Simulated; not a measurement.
# Ba4Mg2Cu3: one candidate of a structure search, part 2 of 2

Where does this trial cell of Ba4Mg2Cu3 go when cell and atoms are let free?

DFT PBE, scalar-relativistic, plane waves, PAW. Earlier steps stand in the parts before.

### Step 4. Coarse relaxation, continued

The end of the coarse run is made exact in the group found at a tolerance of 0.06 Å and reduced to its primitive cell.

File input.yaml:

```yaml
crystal:
  lattice:
    - [9.5870403281, 0.0, 0.0]
    - [-4.7935201641, 8.3026204713, 0.0]
    - [0.0, 0.0, 3.5677539923]
  atoms:
    - { symbol: Ba, position: [0.3355382124, 0.0, 0.0] }
    - { symbol: Ba, position: [0.0, 0.3355382124, 0.0] }
    - { symbol: Ba, position: [0.0, 0.0, 0.5] }
    - { symbol: Ba, position: [0.6644617876, 0.6644617876, 0.0] }
    - { symbol: Mg, position: [0.6666666667, 0.3333333333, 0.0] }
    - { symbol: Mg, position: [0.3333333333, 0.6666666667, 0.0] }
    - { symbol: Cu, position: [0.0, 0.6469753918, 0.5] }
    - { symbol: Cu, position: [0.3530246082, 0.3530246082, 0.5] }
    - { symbol: Cu, position: [0.6469753918, 0.0, 0.5] }
basis:
  ecutwfc: 420
kpoints:
  mp_grid: { grid: [3, 3, 6] }
hamiltonian:
  xc: pbe
scf:
  occupations: { method: gaussian, width: 0.1 }
  lower_state_search: "off"
output:
  forces: true
  stress: true
  eigenvalues: true
relax:
  adjacent_minimum: "off"
  f_tol: 0.04
  max_steps: 70
  cell: { stress_tol: 0.4 }
```

Started as:

```console
$ dft run input.yaml --threads 1 --pin off --max-ram 2560MiB --backend cpu --events-out ev --progress --plain --runs-dir out
```

Output, cut to the lines that bear on the results:

```text
Warning: RAYON_NUM_THREADS=1 ignored (pool sized by the plan → 1); use --threads N
[...]
Pseudopotentials: kind: paw
Pseudopotential: Ba, paw, valence charge 10, recommended cutoff 420 eV (normal), Ba.paw
Pseudopotential: Mg, paw, valence charge 10, recommended cutoff 420 eV (normal), Mg.paw
Pseudopotential: Cu, paw, valence charge 19, recommended cutoff 420 eV (normal), Cu.paw
Functional definition: PBE
[...]
Crystal: 9 atoms, lattice volume = 283.985 Å³
Basis set: ecut = 420 eV, 5465 PW (Γ), exchange–correlation on 144×144×48 points (8 copies of the dense FFT grid, shifted against one another)
Bands: 71, of which v1, the nominal top of the filled ones, is band 59 counted from 1 (58 counted from 0)
Symmetry: 12 space group operations
Space group: P-62m (ITA 189), of the structure as read, at distance tolerance 6.6e-5 Å
k-points: 12 of 54 (time reversal used)
[...]
  F+E_penalty+E_count = -47516.89609531 eV   max|allowed force component| = 1.831e-2 eV/Å   (the final SCF, on the basis selected at the relaxed cell)
  cell:  # Å, volume = 283.5634 Å³
    - [9.598508455973269, 2.890213023943474e-11, 0.0]
    - [-4.799254228011664, 8.312552161298148, 0.0]
    - [0.0, 0.0, 3.5539561020298676]
  atoms:
    - { symbol: Ba, position: [0.3378316159447183, -2.858893944930501e-19, 0.0] }
    - { symbol: Ba, position: [0.0, 0.3378316159447183, 0.0] }
    - { symbol: Ba, position: [-7.156480292887531e-20, -1.0291968782428904e-19, 0.5000000000000001] }
    - { symbol: Ba, position: [0.6621683840552818, 0.6621683840552817, 0.0] }
    - { symbol: Mg, position: [0.6666666666666666, 0.3333333333333333, 0.0] }
    - { symbol: Mg, position: [0.3333333333333333, 0.6666666666666667, 0.0] }
    - { symbol: Cu, position: [0.0, 0.6483636520553194, 0.5000000000000001] }
    - { symbol: Cu, position: [0.35163634794468057, 0.35163634794468057, 0.5000000000000001] }
    - { symbol: Cu, position: [0.6483636520553195, -2.405217890616751e-19, 0.5000000000000001] }
```

Wall time 72 s (1 thread of AMD EPYC 7B13 (Zen 3), shared host); peak memory 0.66 GiB.

The steps of the relaxation:

| step | E - E(step 1) (eV/cell) | largest force component (eV/Å) | pressure (GPa) | volume (Å³) |
| --- | --- | --- | --- | --- |
| 1 | 0.0000 | 0.0514 | -0.04 | 283.98 |
| 2 | -0.0039 | 0.0183 | 0.00 | 283.56 |
| 3 | -0.0039 | 0.0183 | 0.00 | 283.56 |

Step 1 is the start. Step 3 repeats the geometry before it on a plane-wave basis chosen anew for that cell, so its energy need not be comparable with the rows above.

|  | before | after | change |
| --- | --- | --- | --- |
| a (Å) | 9.587 | 9.599 | +0.1 % |
| b (Å) | 9.587 | 9.599 | +0.1 % |
| c (Å) | 3.568 | 3.554 | -0.4 % |
| volume (Å³/atom) | 31.55 | 31.51 | -0.1 % |
| shortest distance (Å) | 3.185 | 3.178 | -0.2 % |
| space group (0.01 Å) | P-62m | P-62m | same |

The run keeps the 12 symmetry operations of the start, so it could not have lowered the symmetry.

### Step 5. Final relaxation

The end of the coarse run is made exact in the group found at a tolerance of 0.06 Å and reduced to its primitive cell.

File input.yaml:

```yaml
crystal:
  lattice:
    - [9.598508456, 0.0, 0.0]
    - [-4.799254228, 8.3125521613, 0.0]
    - [0.0, 0.0, 3.553956102]
  atoms:
    - { symbol: Ba, position: [0.3378316159, 0.0, 0.0] }
    - { symbol: Ba, position: [0.0, 0.3378316159, 0.0] }
    - { symbol: Ba, position: [0.0, 0.0, 0.5] }
    - { symbol: Ba, position: [0.6621683841, 0.6621683841, 0.0] }
    - { symbol: Mg, position: [0.6666666667, 0.3333333333, 0.0] }
    - { symbol: Mg, position: [0.3333333333, 0.6666666667, 0.0] }
    - { symbol: Cu, position: [0.0, 0.6483636521, 0.5] }
    - { symbol: Cu, position: [0.3516363479, 0.3516363479, 0.5] }
    - { symbol: Cu, position: [0.6483636521, 0.0, 0.5] }
basis:
  ecutwfc: 420
kpoints:
  mp_grid: { grid: [6, 6, 10] }
hamiltonian:
  xc: pbe
scf:
  occupations: { method: gaussian, width: 0.1 }
output:
  forces: true
  stress: true
  eigenvalues: true
  write_density: true
  write_potential: true
  elf: true
  volumetric_format: npy
relax:
  adjacent_minimum: "off"
  f_tol: 0.01
  max_steps: 80
  cell: { stress_tol: 0.05 }
```

Started as:

```console
$ dft run input.yaml --threads 1 --pin off --max-ram 2560MiB --backend cpu --events-out ev --progress --plain --runs-dir out
```

Output:

```text
Warning: RAYON_NUM_THREADS=1 ignored (pool sized by the plan → 1); use --threads N
[... 10 set-up lines as earlier in the session ...]
Crystal: 9 atoms, lattice volume = 283.563 Å³
Basis set: ecut = 420 eV, 5465 PW (Γ), exchange–correlation on 144×144×48 points (8 copies of the dense FFT grid, shifted against one another)
Bands: 71, of which v1, the nominal top of the filled ones, is band 59 counted from 1 (58 counted from 0)
[... 2 set-up lines as earlier in the session ...]
k-points: 42 of 360 (time reversal used)
[... 10 set-up lines as earlier in the session ...]
SCF iter   1: F=—  HF=-47516.880656 eV  |F-HF|=—  |Δ(HF+E_count)|=         —  Δρ=2.67e-3  dr2=8.01e-2  ethr=1.77e-3  ⟨swp⟩=9.6  Hψ=15220  notcnv=0
preconditioner: auto → Kerker (q_TF=auto, 2.354 Å⁻¹)  [metal: Δε(μ)=0.012 eV  Ē_g=7.499 eV  σ=0.100 eV  W_gap=0.07  n_scr=74 (ndim 8)  ℏωp=18.3 eV  f_vac=0.000  D(μ)=9.39/eV (n_scr^D=74)]
SCF iter   2: F=—  HF=-47516.873522 eV  |F-HF|=—  |Δ(HF+E_count)|=   7.13e-3  Δρ=1.76e-3  dr2=3.77e-2  ethr=6.84e-5  ⟨swp⟩=2.0  Hψ=4471  notcnv=0
SCF iter   3: F=—  HF=-47516.868731 eV  |F-HF|=—  |Δ(HF+E_count)|=   4.79e-3  Δρ=1.56e-3  dr2=7.53e-3  ethr=3.22e-5  ⟨swp⟩=2.0  Hψ=5304  notcnv=0
SCF iter   4: F=—  HF=-47516.867646 eV  |F-HF|=—  |Δ(HF+E_count)|=   1.09e-3  Δρ=3.28e-4  dr2=1.56e-3  ethr=6.44e-6  ⟨swp⟩=2.0  Hψ=4572  notcnv=0
SCF iter   5: F=—  HF=-47516.867518 eV  |F-HF|=—  |Δ(HF+E_count)|=   1.27e-4  Δρ=2.28e-4  dr2=3.64e-4  ethr=1.33e-6  ⟨swp⟩=2.0  Hψ=4551  notcnv=0
SCF iter   6: F=—  HF=-47516.867451 eV  |F-HF|=—  |Δ(HF+E_count)|=   6.71e-5  Δρ=4.12e-5  dr2=2.06e-5  ethr=3.11e-7  ⟨swp⟩=2.0  Hψ=4611  notcnv=0
SCF iter   7: F=—  HF=-47516.867454 eV  |F-HF|=—  |Δ(HF+E_count)|=   2.13e-6  Δρ=1.52e-5  dr2=3.28e-6  ethr=1.76e-8  ⟨swp⟩=2.0  Hψ=5170  notcnv=0  defer=4
SCF iter   8: F=—  HF=-47516.867453 eV  |F-HF|=—  |Δ(HF+E_count)|=   2.40e-7  Δρ=6.05e-6  dr2=7.06e-7  ethr=2.80e-9  ⟨swp⟩=1.7  Hψ=3185  notcnv=0  defer=4
SCF iter   9: F=-47516.867453 eV  HF=-47516.867453 eV  |F-HF|=6.49e-8  |Δ(HF+E_count)|=   6.58e-8  Δρ=1.81e-6  dr2=7.46e-8  ethr=8.55e-11  ⟨swp⟩=15.4  Hψ=25976  notcnv=0
SCF 1 converged in 9 iterations: F = -47516.867453 eV  dr2 = 7.46e-8
relax step   1: F+E_penalty+E_count = -47516.86745316 eV  Δ(F+E_penalty+E_count) = +0.000e0 eV  max|allowed force component| = 1.335e-2 eV/Å  Δτ_max = 0.0000 Å  P = +0.167 GPa  Ω = 283.563 Å³  (9 SCF iters, dr2 threshold 1.00e-7 eV, accepted)
[... 13 lines left out ...]
relax step   2: F+E_penalty+E_count = -47516.87535006 eV  Δ(F+E_penalty+E_count) = -7.897e-3 eV  max|allowed force component| = 2.027e-2 eV/Å  Δτ_max = 0.0108 Å  P = +0.132 GPa  Ω = 285.090 Å³  energy of the carried Pulay correction = -1.235e-4 eV  (6 SCF iters, dr2 threshold 8.20e-7 eV, accepted)
[... 14 lines left out ...]
relax step   3: F+E_penalty+E_count = -47516.88152371 eV  Δ(F+E_penalty+E_count) = -6.174e-3 eV  max|allowed force component| = 1.306e-2 eV/Å  Δτ_max = 0.0391 Å  P = -0.003 GPa  Ω = 288.586 Å³  energy of the carried Pulay correction = -4.040e-4 eV  (8 SCF iters, dr2 threshold 3.60e-7 eV, accepted)
[... 12 lines left out ...]
relax step   4: F+E_penalty+E_count = -47516.88187588 eV  Δ(F+E_penalty+E_count) = -3.522e-4 eV  max|allowed force component| = 6.694e-3 eV/Å  Δτ_max = 0.0096 Å  P = +0.019 GPa  Ω = 288.315 Å³  energy of the carried Pulay correction = -3.824e-4 eV  (8 SCF iters, dr2 threshold 1.07e-8 eV, accepted)
[... 13 lines left out ...]
relax step   5: F+E_penalty+E_count = -47516.88196869 eV  Δ(F+E_penalty+E_count) = -9.281e-5 eV  max|allowed force component| = 2.931e-3 eV/Å  Δτ_max = 0.0059 Å  P = +0.013 GPa  Ω = 288.563 Å³  energy of the carried Pulay correction = -4.022e-4 eV  (9 SCF iters, accepted)
[... 12 lines left out ...]
relax step   6: F+E_penalty+E_count = -47516.88232456 eV  Δ(F+E_penalty+E_count) = -3.559e-4 eV  max|allowed force component| = 2.930e-3 eV/Å  Δτ_max = 0.0000 Å  P = +0.012 GPa  Ω = 288.563 Å³  stress off target by 1.31e-2 GPa  SCF on the basis re-selected at this cell (its energy is not comparable with the rows above)  (6 SCF iters)
basis re-selected at this cell: Δ(F+E_penalty+E_count) = -3.559e-4 eV, ΔP = -0.001 GPa vs the last step (what re-selecting the basis moved, of the pressure what is left beyond the Pulay correction that the steps carried, after the strain that the cell walked since its last selection, with what the two solves' SCF thresholds leave and, on support functions, any second-order correction that the steps lacked; it is no measure of the basis error at this ecutwfc). The dense FFT grid was sized anew with the basis: this SCF ran on 64×64×25 points, the steps before it on 72×72×24, so part of this shift can come from that change (see relax.cell in the input reference). This SCF's stress stands 1.31e-2 GPa from its target on what of the cell is left free (relax.cell.stress_tol is 5.00e-2 GPa) and its largest allowed force component is 2.93e-3 eV/Å (relax.f_tol is 1.00e-2 eV/Å): within both
SCF converged after 6 iterations
Free energy (F): -47516.882325 eV
Harris-Foulkes:  -47516.882325 eV  (|F-HF|=5.82e-11)
Internal energy: -47516.834032 eV  (E = F + TS)
E sigma→0 (E₀):  -47516.858178 eV
Entropy (-TS):   -0.048293 eV (-5.366 meV/atom)
Fermi energy:    8.055210 eV
--- Per-component energies (eV) ---
  E_band       = -2447.324640
  E_kinetic    = 1722.163039
  E_local      = -22612.378413  (includes V_loc(G=0)·N_el)
  E_nonlocal   = 1610.977358
  E_hartree    = 9687.278385
  E_xc         = -988.658732
  E_vxc        = -950.647013  (∫ρ·V_xc dr)
  E_paw        = -26497.122240  (= ΣΔE_a)
  E_vpaw       = -1591.997675  (= ΣTr[D̂ρ^β])
  E_aug_tail   = 0.000823  (compensation charges beyond the density's cutoff)
  E_ewald      = -10439.094251
  E_smearing   = -0.048293  (= −TS)
  E_closure    = 0.000000  (closes the sum)
  Σ components = -47516.882325   (vs F -47516.882325, Δ=0.00e0)
--- Forces (eV/Å), atoms counted from 1 ---
  atom   1  Ba    -0.00226399     0.00000000     0.00000000
  atom   2  Ba     0.00113200    -0.00196068    -0.00000000
  atom   3  Ba     0.00000000    -0.00000000     0.00000000
  atom   4  Ba     0.00113200     0.00196068    -0.00000000
  atom   5  Mg     0.00000000     0.00000000    -0.00000000
  atom   6  Mg    -0.00000000    -0.00000000    -0.00000000
  atom   7  Cu    -0.00146523     0.00253785    -0.00000000
  atom   8  Cu    -0.00146523    -0.00253785     0.00000000
  atom   9  Cu     0.00293046     0.00000000    -0.00000000
  max |Σ_I F_I| component: 1.65e-17 eV/Å
--- Stress (GPa, compression-positive) ---
        0.011614      -0.000000      -0.000000
       -0.000000       0.011614      -0.000000
       -0.000000      -0.000000       0.013097
  P = ⅓ Tr σ = 0.0121 GPa (0.121 kbar)
--- Band table (eV; the first three rows and the last of 42) ---
  k-point 0: bands = ["-103.8654", "-103.8654", "-103.8654", "-68.4489", "-68.4489", "-61.3137", "-61.3137", "-61.3137", "-61.2448", "-61.2448", "-61.2448", "-61.2004", "-61.2004", "-61.2004", "-35.2256", "-35.2256", "-35.2256", "-35.2256", "-35.1718", "-35.1718", "-20.5154", "-20.4478", "-20.4478", "-20.2427", "-6.2806", "-6.2806", "-5.7729", "-5.7715", "-5.7288", "-5.7288", "-5.1809", "-5.1292", "-5.1292", "-5.0650", "-5.0650", "-4.7940", "3.3633", "4.9621", "5.0974", "5.0974", "5.7110", "5.7768", "5.7768", "5.8078", "5.8930", "5.8930", "5.9987", "5.9987", "6.0227", "6.0341", "6.0341", "6.0949", "6.1139", "6.1139", "6.1500", "7.0802", "7.0802", "7.1200", "7.5513", "7.9566", "7.9566", "8.6247", "8.6247", "8.9067", "10.1614", "10.3801", "10.3895", "10.3895", "10.8972", "10.8972", "11.1509"]
[... 3 lines left out ...]
--- Relaxed structure (5 steps of the walk, 5 accepted, 1 SCFs on fresh bases) ---
  F+E_penalty+E_count = -47516.88232456 eV   max|allowed force component| = 2.930e-3 eV/Å   (the final SCF, on the basis selected at the relaxed cell)
  cell:  # Å, volume = 288.5629 Å³
    - [9.564278012325373, 1.2667808895930408e-18, -1.0068150086592003e-33]
    - [-4.782139006162686, 8.282907727530707, -3.4821297344233974e-34]
    - [-3.727846216961485e-34, -3.641025926610126e-34, 3.642549454040684]
  atoms:
    - { symbol: Ba, position: [0.3335298795189711, 3.066315576548365e-19, -2.1382117680737565e-50] }
    - { symbol: Ba, position: [2.7755575615628914e-17, 0.3335298795189712, -1.6036588260553174e-50] }
    - { symbol: Ba, position: [-1.2357099973022083e-19, 2.1471957379509168e-19, 0.5] }
    - { symbol: Ba, position: [0.6664701204810288, 0.6664701204810288, -4.276423536147513e-50] }
    - { symbol: Mg, position: [0.6666666666666667, 0.3333333333333333, 0.0] }
    - { symbol: Mg, position: [0.3333333333333333, 0.6666666666666667, 0.0] }
    - { symbol: Cu, position: [3.047795927880392e-35, 0.6460210554376594, 0.5] }
    - { symbol: Cu, position: [0.3539789445623406, 0.35397894456234064, 0.5] }
    - { symbol: Cu, position: [0.6460210554376594, 2.6477208458317712e-19, 0.5] }
```

Run time: 8.3 min. Hardware: 1 thread of AMD EPYC 7B13 (Zen 3), shared host; peak memory 0.96 GiB.

Step by step:

| step | E - E(step 1) (eV/cell) | largest force component (eV/Å) | pressure (GPa) | volume (Å³) |
| --- | --- | --- | --- | --- |
| 1 | 0.0000 | 0.0134 | 0.17 | 283.56 |
| 2 | -0.0079 | 0.0203 | 0.13 | 285.09 |
| 3 | -0.0141 | 0.0131 | 0.00 | 288.59 |
| 4 | -0.0144 | 0.0067 | 0.02 | 288.32 |
| 5 | -0.0145 | 0.0029 | 0.01 | 288.56 |
| 6 | -0.0149 | 0.0029 | 0.01 | 288.56 |

Step 1 is the start. Step 6 repeats the geometry before it on a plane-wave basis chosen anew for that cell, so its energy need not be comparable with the rows above.

|  | before | after | change |
| --- | --- | --- | --- |
| a (Å) | 9.599 | 9.564 | -0.4 % |
| b (Å) | 9.599 | 9.564 | -0.4 % |
| c (Å) | 3.554 | 3.643 | +2.5 % |
| volume (Å³/atom) | 31.51 | 32.06 | +1.8 % |
| shortest distance (Å) | 3.178 | 3.187 | +0.3 % |
| space group (0.01 Å) | P-62m | P-62m | same |

The run keeps the 12 symmetry operations of the start, so it could not have lowered the symmetry.

Density in a lattice plane of the grid's cell (edges 9.56 and 9.56 Å, at 0.000 of the third edge), which holds Ba and Mg.

Ten even steps from ' ' (0.04 e/Å³) to '@' (25.15 e/Å³):
```
                                                
                                                
                                                
                                                
                                                
                ++==                            
              ==@@..                            
              ..                                
                                                
                                                
                                                
                                  ..            
                              ..@@==            
                              ==++              
                                                
                                                
                                                
                                                
                                                
                                                
```
Columns run along the first of these edges and rows up along the second, over one cell in 24 and 20 even steps from the bottom left corner. Atoms in the plane (fractional): Ba at (0.33, 0.00), Ba at (0.00, 0.33), Ba at (0.67, 0.67), Mg at (0.67, 0.33), Mg at (0.33, 0.67).

ELF in the same plane.

Ten even steps from ' ' (0.01) to '@' (0.87):
```
::::::..--@@@@--==@@%%..  ::::::::::::----::::::
::::::..--%%@@@@@@**....::--::::............::::
----..  ..==**++--..::==++--::..  ..::......::--
----..      ....::..::==++::  ..++%%%%**::....--
--::::....::--....::....--..--@@@@@@@@@@==....--
::::::::==++  --====::..::--@@%%....@@@@::  ::::
::::::--++::::==::==  ::::%%@@..  ++@@++  ..::::
::::::--++  ::==--  --..--@@@@**%%@@**....::::::
..  ....::..    ::++--..::##@@@@%%==..::----::..
  ::--::..::--++++--..    ::--::..::--++++--..  
##@@@@%%--..::----::....  ..::::..    ::++::..--
%%##@@@@--  ..::::::::::::==--  --==::  --..**@@
  ..@@%%..  ..::::::::--++==  ==::==::....++@@++
..%%@@--  ..::::::::::--++..::====--  ::::@@@@..
@@@@==....----::::....::--  ..::....--..--@@@@@@
**::..::----::..    ....::::..::==++::  ::**%%%%
....::----::....::++**==::::--++==--..    ..::..
..::::::::..::##@@@@@@%%--..::--::::............
::::::::..::%%@@==--@@@@::  ..::::::::::----::::
::::::....##@@::  ::@@**  ..::::::::--------::::
```
Columns run along the first of these edges and rows up along the second, over one cell in 24 and 20 even steps from the bottom left corner. Atoms in the plane (fractional): Ba at (0.33, 0.00), Ba at (0.00, 0.33), Ba at (0.67, 0.67), Mg at (0.67, 0.33), Mg at (0.33, 0.67).

Both are smooth fields of the valence electrons: close to the nuclei they are not physical.

Outside the cores ELF peaks at 0.53 beside Mg, off the lines to its neighbours, 1.4 Å from Mg.

### Step 6. Changing settings: mp_grid.grid [8, 8, 12], occupations.width 0.2

File input.yaml:

```yaml
crystal:
  lattice:
    - [9.5642780123, 0.0, 0.0]
    - [-4.7821390062, 8.2829077275, 0.0]
    - [0.0, 0.0, 3.642549454]
  atoms:
    - { symbol: Ba, position: [0.3335298795, 0.0, 0.0] }
    - { symbol: Ba, position: [0.0, 0.3335298795, 0.0] }
    - { symbol: Ba, position: [0.0, 0.0, 0.5] }
    - { symbol: Ba, position: [0.6664701205, 0.6664701205, 0.0] }
    - { symbol: Mg, position: [0.6666666667, 0.3333333333, 0.0] }
    - { symbol: Mg, position: [0.3333333333, 0.6666666667, 0.0] }
    - { symbol: Cu, position: [0.0, 0.6460210554, 0.5] }
    - { symbol: Cu, position: [0.3539789446, 0.3539789446, 0.5] }
    - { symbol: Cu, position: [0.6460210554, 0.0, 0.5] }
basis:
  ecutwfc: 420
kpoints:
  mp_grid: { grid: [8, 8, 12] }
hamiltonian:
  xc: pbe
scf:
  occupations: { method: gaussian, width: 0.2 }
output:
  forces: true
  eigenvalues: true
  stress: true
```

Started as:

```console
$ dft run input.yaml --threads 1 --pin off --max-ram 2560MiB --backend cpu --events-out ev --progress --plain --runs-dir out
```

Output, cut to the lines that bear on the results:

```text
Warning: RAYON_NUM_THREADS=1 ignored (pool sized by the plan → 1); use --threads N
[...]
[... 5 set-up lines as earlier in the session ...]
[...]
Crystal: 9 atoms, lattice volume = 288.563 Å³
Basis set: ecut = 420 eV, 5545 PW (Γ), exchange–correlation on 128×128×50 points (8 copies of the dense FFT grid, shifted against one another)
Bands: 71, of which v1, the nominal top of the filled ones, is band 59 counted from 1 (58 counted from 0)
[... 2 set-up lines as earlier in the session ...]
k-points: 70 of 768 (time reversal used)
[...]
SCF converged after 9 iterations
Free energy (F): -47516.953338 eV
[...]
E sigma→0 (E₀):  -47516.847634 eV
Entropy (-TS):   -0.211409 eV (-23.490 meV/atom)
Fermi energy:    8.062121 eV
[...]
--- Forces (eV/Å), atoms counted from 1 ---
  atom   1  Ba     0.01428767     0.00000000     0.00000000
  atom   2  Ba    -0.00714384     0.01237349     0.00000000
  atom   3  Ba     0.00000000     0.00000000     0.00000000
  atom   4  Ba    -0.00714384    -0.01237349     0.00000000
  atom   5  Mg     0.00000000     0.00000000     0.00000000
  atom   6  Mg    -0.00000000    -0.00000000     0.00000000
  atom   7  Cu    -0.00461622     0.00799553     0.00000000
  atom   8  Cu    -0.00461622    -0.00799553     0.00000000
[...]
--- Stress (GPa, compression-positive) ---
        0.033805      -0.000000       0.000000
       -0.000000       0.033805       0.000000
        0.000000       0.000000      -0.141588
  P = ⅓ Tr σ = -0.0247 GPa (-0.247 kbar)
--- Band table (eV; the first three rows and the last of 70) ---
[...]
```

It took 2.1 min on 1 thread of AMD EPYC 7B13 (Zen 3), shared host; peak memory 1.2 GiB.

```csv
run,ending,energy change,pressure (GPa),gap (eV),force (eV/Å),cycles,time
step 5,converged,0,0.0,0.00,0.00,-,8.3 min
variant,converged,+1.2 meV/atom (σ→0),0.0,0.00,0.01,9,2.1 min
```

Changing the k-point mesh and smearing moves the energy by +1.2 meV/atom (σ→0 values). More than one kind of setting changed, and this run alone doesn't tell their shares apart.

### Step 7. Outcome

This closing draws on all 2 parts. Changes of volume or cell count from the first structure of part 1.

| quantity | value |
| --- | --- |
| symmetry at the end (tolerance 0.05 Å) | space group P-62m (No. 189) |
| conventional cell | a = 9.564 Å, b = 9.564 Å, c = 3.643 Å, α = 90.00°, β = 90.00°, γ = 120.00° |
| volume | 32.06 Å³/atom |
| energy over the elements | +0.49 eV/atom |
| gap on the mesh | none (metal) |

What this shows: The space group P-62m (No. 189) is kept, and the volume per atom grows by 37.1 % from the first guess. With a positive formation energy it can't be a ground state. No finished test with a distortion of lower symmetry is shown, so the end may be a saddle point.
